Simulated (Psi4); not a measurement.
# BHLYP/6-31G(d) (spherical functions) run of C2H5AlO (SMILES [CH3][Al]1[CH2][O]1), part 2 of 2

Psi4 1.11. The steps go on from the part before.

## (3) The doublet cation: a single-point energy at UBHLYP/6-31G(d) (spherical functions)

The input, calc.inp:

```
memory 2200 mb

molecule {
  1 2
  C     -0.670900     1.320200    -1.081500
  Al     0.051300    -0.076700     0.044200
  C      0.678700    -1.280200     1.349300
  O      0.789300    -1.609500    -0.097900
  H      0.039700     1.575000    -1.872100
  H     -0.900200     2.226000    -0.517500
  H     -1.591200     0.976800    -1.562100
  H      0.038500    -1.980500     1.887700
  H      1.653200    -1.197400     1.832800
  symmetry c1
}

set basis 6-31G*
set reference uks
set puream true
set e_convergence 1e-09
set d_convergence 1e-08
set scf_type pk
set dft_radial_points 99
set dft_spherical_points 590
set maxiter 100

e, wfn = energy("bhhlyp", return_wfn=True)
oeprop(wfn, "WIBERG_LOWDIN_INDICES", "LOWDIN_CHARGES", "MAYER_INDICES", title="BHHLYP")
```

Command:

```
$ psi4 -n 1 calc.inp calc.out
```

calc.out:

```text
Psi4 1.11 release

   => Loading Basis Set <=

    Name: 6-31G*
    Role: ORBITAL
    Keyword: BASIS

         ---------------------------------------------------------
                                   SCF
                              UKS Reference
                        1 Threads,   2098 MiB Core
         ---------------------------------------------------------

  ==> Geometry <==

    Molecular point group: c1
    Full point group: C1

    Geometry (in Angstrom), charge = 1, multiplicity = 2:

       Center              X                  Y                   Z               Mass
    ------------   -----------------  -----------------  -----------------  -----------------
         C           -0.856090375807     1.677357165432    -1.117704287676    12.000000000000
         AL          -0.133890375807     0.280457165432     0.007995712324    26.981538530000
         C            0.493509624193    -0.923042834568     1.313095712324    12.000000000000
[... 5 lines of this table left out ...]
         H            1.468009624193    -0.840242834568     1.796595712324     1.007825032230

  Running in c1 symmetry.

  Rotational constants: A =      0.76194  B =      0.11891  C =      0.10703 [cm^-1]
  Rotational constants: A =  22842.26486  B =   3564.92729  C =   3208.68645 [MHz]
  Nuclear repulsion =  145.500629802387095

  Charge       = 1
  Multiplicity = 2
  Electrons    = 37
  Nalpha       = 19
  Nbeta        = 18

  ==> Algorithm <==

  SCF Algorithm Type is PK.
  DIIS enabled.
  MOM disabled.
  Fractional occupation disabled.
  Guess Type is SAD.
  Energy threshold   = 1.00e-09
  Density threshold  = 1.00e-08
  Integral threshold = 1.00e-12

  ==> Primary Basis <==

  Basis Set: 6-31G*
    Blend: 6-31G*
    Number of shells: 36
    Number of basis functions: 70
    Number of Cartesian functions: 74
    Spherical Harmonics?: true
    Max angular momentum: 2

  ==> DFT Potential <==

   => LibXC <=

    Version 7.1.2

   => Composite Functional: BHANDHLYP <=

    BHandHLYP Hyb-GGA Exchange-Correlation Functional

    Defined through Gaussian implementation.

    Deriv               =              1
    GGA                 =           TRUE
    Meta                =          FALSE

    Exchange Hybrid     =           TRUE
    MP2 Hybrid          =          FALSE

   => Exchange Functionals <=

    0.5000         Becke 88

   => Exact (HF) Exchange <=

    0.5000               HF

   => Correlation Functionals <=

    1.0000   Lee, Yang & Parr

   => LibXC Density Thresholds  <==

    XC_HYB_GGA_XC_BHANDHLYP:  1.00E-15

   => Molecular Quadrature <=

    Radial Scheme          =       TREUTLER
    Pruning Scheme         =           NONE
    Nuclear Scheme         =       TREUTLER

    Blocking Scheme        =         OCTREE
    BS radius alpha        =              1
    Pruning alpha          =              1
    Radial Points          =             99
    Spherical Points       =            590
    Total Points           =         500448
    Total Blocks           =           3564
    Max Points             =            256
    Max Functions          =             69
    Weights Tolerance      =       1.00E-15

  ==> Integral Setup <==

  Using in-core PK algorithm.
   Calculation information:
      Number of atoms:                   9
      Number of AO shells:              36
      Number of primitives:             92
      Number of atomic orbitals:        74
      Number of basis functions:        70

      Integral cutoff                 1.00e-12
      Number of threads:                 1

  Performing in-core PK
  Using 6177710 doubles for integral storage.
  We computed 199546 shell quartets total.
  Whereas there are 222111 unique shell quartets.

  ==> DiskJK: Disk-Based J/K Matrices <==

    J tasked:                  Yes
    K tasked:                  Yes
    wK tasked:                  No
    Memory [MiB]:              787
    Schwarz Cutoff:          1E-12

  Cached 100.0% of DFT collocation blocks in 0.768 [GiB].

  Minimum eigenvalue in the overlap matrix is 1.5708993065E-02.
  Reciprocal condition number of the overlap matrix is 3.2053718644E-03.
    Using symmetric orthogonalization.

  ==> Pre-Iterations <==

  SCF Guess: Superposition of Atomic Densities via on-the-fly atomic UHF (no occupation information).

   -------------------------
    Irrep   Nso     Nmo
   -------------------------
     A         70      70
   -------------------------
    Total      70      70
   -------------------------

  ==> Iterations <==

                        Total Energy        Delta E     RMS |[F,P]|

   @UKS iter SAD:  -395.84115934474823   -3.95841e+02   0.00000e+00
   @UKS iter   1:  -396.22888895989820   -3.87730e-01   8.98972e-03 ADIIS/DIIS
   @UKS iter   2:  -396.18106238861481    4.78266e-02   1.05403e-02 ADIIS/DIIS
   @UKS iter   3:  -396.42210091029091   -2.41039e-01   2.13002e-03 ADIIS/DIIS
   @UKS iter   4:  -396.43158244907050   -9.48154e-03   5.72926e-04 ADIIS/DIIS
   @UKS iter   5:  -396.43248307819522   -9.00629e-04   1.58949e-04 ADIIS/DIIS
   @UKS iter   6:  -396.43261064637852   -1.27568e-04   8.13364e-05 DIIS
   @UKS iter   7:  -396.43267940059638   -6.87542e-05   3.90701e-05 DIIS
   @UKS iter   8:  -396.43270107031037   -2.16697e-05   1.37408e-05 DIIS
   @UKS iter   9:  -396.43270330230183   -2.23199e-06   4.50226e-06 DIIS
   @UKS iter  10:  -396.43270355053875   -2.48237e-07   2.06613e-06 DIIS
   @UKS iter  11:  -396.43270362695063   -7.64119e-08   8.51092e-07 DIIS
   @UKS iter  12:  -396.43270364183928   -1.48887e-08   2.99953e-07 DIIS
   @UKS iter  13:  -396.43270364343516   -1.59588e-09   8.97185e-08 DIIS
   @UKS iter  14:  -396.43270364355442   -1.19257e-10   4.41086e-08 DIIS
   @UKS iter  15:  -396.43270364356903   -1.46088e-11   1.27913e-08 DIIS
   @UKS iter  16:  -396.43270364356948   -4.54747e-13   6.31452e-09 DIIS
  Energy and wave function converged.

  ==> Post-Iterations <==

   Electrons on quadrature grid:
      Nalpha   =   18.9999996667 ; deviation = -3.333e-07
      Nbeta    =   17.9999996319 ; deviation = -3.681e-07
      Ntotal   =   36.9999992987 ; deviation = -7.013e-07

   @Spin Contamination Metric:   8.614462504E-03
   @S^2 Expected:                7.500000000E-01
   @S^2 Observed:                7.586144625E-01
   @S   Expected:                5.000000000E-01
   @S   Observed:                5.000000000E-01

    Orbital Energies [Eh]
    ---------------------

    Alpha Occupied:

       1A    -57.247422     2A    -19.965217     3A    -10.892706
       4A    -10.770265     5A     -4.701599     6A     -3.165271
       7A     -3.165205     8A     -3.160915     9A     -1.391372
      10A     -1.002106    11A     -0.982271    12A     -0.797375
      13A     -0.768066    14A     -0.722092    15A     -0.658756
      16A     -0.657553    17A     -0.610434    18A     -0.607277
      19A     -0.578440

    Alpha Virtual:

      20A     -0.206907    21A     -0.197849    22A     -0.143846
      23A     -0.062096    24A     -0.051683    25A     -0.024482
      26A      0.005761    27A      0.017821    28A      0.022184
[... 13 lines of this table left out ...]
      68A      2.213676    69A      2.379781    70A      2.666480

    Beta Occupied:

       1A    -57.247064     2A    -19.951385     3A    -10.884375
       4A    -10.770145     5A     -4.701257     6A     -3.165250
       7A     -3.162499     8A     -3.160663     9A     -1.354643
      10A     -0.981571    11A     -0.963509    12A     -0.759132
      13A     -0.719978    14A     -0.701422    15A     -0.657736
      16A     -0.657252    17A     -0.597368    18A     -0.582168

    Beta Virtual:

      19A     -0.346550    20A     -0.195537    21A     -0.186911
      22A     -0.133815    23A     -0.059952    24A     -0.035081
      25A     -0.020330    26A      0.009698    27A      0.021862
[... 13 lines of this table left out ...]
      67A      2.183515    68A      2.221847    69A      2.406217
      70A      2.681330

    Final Occupation by Irrep:
              A
    DOCC [    18 ]
    SOCC [     1 ]
    NA   [    19 ]
    NB   [    18 ]

  @UKS Final Energy:  -396.43270364356948

   => Energetics <=

    Nuclear Repulsion Energy =            145.5006298023870954
    One-Electron Energy =                -826.2892368478226217
    Two-Electron Energy =                 304.8497665745115910
    DFT Exchange-Correlation Energy =     -20.4938631726454865
    Empirical Dispersion Energy =           0.0000000000000000
    VV10 Nonlocal Energy =                  0.0000000000000000
    Total Energy =                       -396.4327036435694822

  UHF NO Occupations:
  HONO-2 :   17  A 1.9996986
  HONO-1 :   18  A 1.9964109
  HONO-0 :   19  A 1.0000000
  LUNO+0 :   20  A 0.0035891
  LUNO+1 :   21  A 0.0003014
  LUNO+2 :   22  A 0.0001550
  LUNO+3 :   23  A 0.0001446

Computation Completed

Properties will be evaluated at   0.000000,   0.000000,   0.000000 [a0]

Properties computed using the SCF density matrix

 Multipole Moments:

 ------------------------------------------------------------------------------------
     Multipole            Electronic (a.u.)      Nuclear  (a.u.)        Total (a.u.)
 ------------------------------------------------------------------------------------

 L = 1.  Multiply by 2.5417464519 to convert [e a0] to [Debye]
 Dipole X            :          1.1684456           -1.4534531           -0.2850075
 Dipole Y            :         -2.2555054            2.9078582            0.6523528
 Dipole Z            :          1.3579555           -0.3945048            0.9634508
 Magnitude           :                                                    1.1979277

 ------------------------------------------------------------------------------------

	total time  =         45 seconds =       0.75 minutes

Properties will be evaluated at   0.000000,   0.000000,   0.000000 [a0]

Properties computed using the BHHLYP density matrix

  Lowdin Charges: (a.u.)
   Center  Symbol    Alpha    Beta     Spin     Total
       1     C     3.29579  3.28873  0.00706 -0.58452
       2    AL     6.16056  6.00659  0.15397  0.83285
       3     C     3.26135  2.81871  0.44263 -0.08006
[... 5 lines of this table left out ...]
       9     H     0.39726  0.39605  0.00121  0.20669

  Total alpha = 19.00000, Total beta = 18.00000, Total charge =  1.00000

  Mayer Bond Indices:

  Total Bond Index:
  Irrep: 1 Size: 9 x 9

                 1                   2                   3                   4                   5

    1     0.00000000000000     1.08604237206490     0.01459969253060     0.01812986085934     0.89273882066876
    2     1.08604237206490     0.00000000000000     0.60813708332462     0.90239716471200     0.02123975106752
    3     0.01459969253060     0.60813708332462     0.00000000000000     0.92401648113511     0.00052759207722
[... 5 lines of this table left out ...]
    9     0.00004674110274     0.00010502035737     0.88663967024486     0.00935222246964     0.00002141853059

                 6                   7                   8                   9

    1     0.90103683704667     0.89414280851565     0.00003787690771     0.00004674110274
    2     0.01569435040095     0.02114720031332     0.00016960795016     0.00010502035737
    3    -0.00001654526884     0.00030932636876     0.88662972977859     0.88663967024486
[... 5 lines of this table left out ...]
    9    -0.00000519359703    -0.00001274952530    -0.00834781037799     0.00000000000000

  Alpha Contribution:
  Irrep: 1 Size: 9 x 9

                 1                   2                   3                   4                   5

    1     0.00000000000000     0.54294214706648     0.01212939668115     0.00293814999686     0.44749374640037
    2     0.54294214706648     0.00000000000000     0.42969300861178     0.41604245928803     0.00959221520005
    3     0.01212939668115     0.42969300861178     0.00000000000000     0.36571506929743     0.00055777883468
[... 5 lines of this table left out ...]
    9     0.00005050386355    -0.00056808421905     0.44127207874318     0.00309585556789     0.00002415122355

                 6                   7                   8                   9

    1     0.45018146130895     0.44763885255369     0.00004754327713     0.00005050386355
    2     0.00796244172086     0.01000529397004    -0.00053916492546    -0.00056808421905
    3    -0.00001225009965     0.00035440615247     0.44126487802357     0.44127207874318
[... 5 lines of this table left out ...]
    9    -0.00000105949954    -0.00000568211622    -0.00379367673296     0.00000000000000

  Beta Contribution:
  Irrep: 1 Size: 9 x 9

                 1                   2                   3                   4                   5

    1     0.00000000000000     0.54310022499842     0.00247029584945     0.01519171086249     0.44524507426838
    2     0.54310022499842     0.00000000000000     0.17844407471284     0.48635470542396     0.01164753586746
    3     0.00247029584945     0.17844407471284     0.00000000000000     0.55830141183768    -0.00003018675746
[... 5 lines of this table left out ...]
    9    -0.00000376276081     0.00067310457642     0.44536759150168     0.00625636690174    -0.00000273269297

                 6                   7                   8                   9

    1     0.45085537573772     0.44650395596196    -0.00000966636942    -0.00000376276081
    2     0.00773190868009     0.01114190634328     0.00070877287562     0.00067310457642
    3    -0.00000429516918    -0.00004507978371     0.44536485175502     0.44536759150168
[... 5 lines of this table left out ...]
    9    -0.00000413409749    -0.00000706740907    -0.00455413364503     0.00000000000000

  Atomic Valences:

 #  #
 Irrep: 1
      1:    3.806775009696363
      2:    2.654932550190840
      3:    3.320843030190926
      4:    1.865061872377681
      5:    0.898776226788953
      6:    0.901437042332271
      7:    0.899701478451388
      8:    0.887855313910597
      9:    0.887799319204874

  Wiberg Bond Indices using Orthogonal Lowdin Orbitals:

  Total Bond Index:
  Irrep: 1 Size: 9 x 9

                 1                   2                   3                   4                   5

    1     0.00000000000000     1.15060337524999     0.02009874272130     0.02355574542526     0.90462351687042
    2     1.15060337524999     0.00000000000000     0.72340444195780     1.13293899517550     0.05466725624126
    3     0.02009874272130     0.72340444195780     0.00000000000000     1.30663589944197     0.00134779079156
[... 5 lines of this table left out ...]
    9     0.00044211985916     0.03275010173251     0.89932437004150     0.03316634987760     0.00005279125690

                 6                   7                   8                   9

    1     0.91626883510701     0.90567057538148     0.00044017100700     0.00044211985916
    2     0.04698540519933     0.05457623042805     0.03273791081386     0.03275010173251
    3     0.00032418251769     0.00095947158251     0.89935607125789     0.89932437004150
[... 5 lines of this table left out ...]
    9     0.00008945223373     0.00018606066970     0.00866452490603     0.00000000000000

  Alpha Contribution:
  Irrep: 1 Size: 9 x 9

                 1                   2                   3                   4                   5

    1     0.00000000000000     0.57370874749491     0.01493448805273     0.00563327765207     0.45357664960566
    2     0.57370874749491     0.00000000000000     0.48551398848758     0.54886057200163     0.02632089676038
    3     0.01493448805273     0.48551398848758     0.00000000000000     0.54529120951794     0.00103831768912
[... 5 lines of this table left out ...]
    9     0.00027856352297     0.01401754021264     0.45448121227255     0.01522040457024     0.00001195997951

                 6                   7                   8                   9

    1     0.45780196653694     0.45355069481918     0.00027957540343     0.00027856352297
    2     0.02365919376608     0.02669955947897     0.01401112072623     0.01401754021264
    3     0.00016262529047     0.00070406821726     0.45449101392849     0.45448121227255
[... 5 lines of this table left out ...]
    9     0.00005080098702     0.00006529865198     0.00402604540355     0.00000000000000

  Beta Contribution:
  Irrep: 1 Size: 9 x 9

                 1                   2                   3                   4                   5

    1     0.00000000000000     0.57689462775508     0.00516425466857     0.01792246777319     0.45104686726475
    2     0.57689462775508     0.00000000000000     0.23789045347023     0.58407842317388     0.02834635948088
    3     0.00516425466857     0.23789045347023     0.00000000000000     0.76134468992403     0.00030947310244
[... 5 lines of this table left out ...]
    9     0.00016355633619     0.01873256151987     0.44484315776895     0.01794594530736     0.00004083127739

                 6                   7                   8                   9

    1     0.45846686857006     0.45211988056231     0.00016059560357     0.00016355633619
    2     0.02332621143325     0.02787667094908     0.01872679008764     0.01873256151987
    3     0.00016155722722     0.00025540336524     0.44486505732940     0.44484315776895
[... 5 lines of this table left out ...]
    9     0.00003865124671     0.00012076201771     0.00463847950248     0.00000000000000

  Atomic Valences:

 #  #
 Irrep: 1
      1:    3.921703081621615
      2:    3.228663716798305
      3:    3.851450970312213
      4:    2.533529710004170
      5:    0.975595713837614
      6:    0.979255145299220
      7:    0.976303128305399
      8:    0.974680538758791
      9:    0.974675770577126

    Psi4 run time: 0:00:44.78
```

It took 47 s on 1 thread of AMD EPYC 7R43 (Zen 3), shared host; peak memory 1.1 GiB.

## (4) Summary of results

What follows sums up all 2 parts.

At BHLYP/6-31G* (spherical functions):

| quantity | value |
| --- | --- |
| singlet C2H5AlO: total energy | -396.73664 Eh |
| singlet C2H5AlO: dipole moment | 3.41 D |
| singlet C2H5AlO: HOMO energy | -7.18 eV |
| singlet C2H5AlO: LUMO energy | 0.40 eV |
| singlet C2H5AlO: HOMO–LUMO gap | 7.59 eV |
| singlet C2H5AlO: largest force on an atom | 0.249 eV/Å |
| doublet cation: total energy | -396.43270 Eh |
| doublet cation: HOMO energy (highest over α and β) | -15.74 eV |
| doublet cation: LUMO energy (lowest over α and β) | -9.43 eV |
| doublet cation: ⟨S²⟩ | 0.759 |
| vertical ionisation energy (to the doublet cation) | 8.271 eV |

In words: The vertical ionisation energy comes to 8.27 eV (798 kJ/mol). −ε(HOMO) before ionisation, 7.18 eV, is 1.09 eV below this ionisation energy.
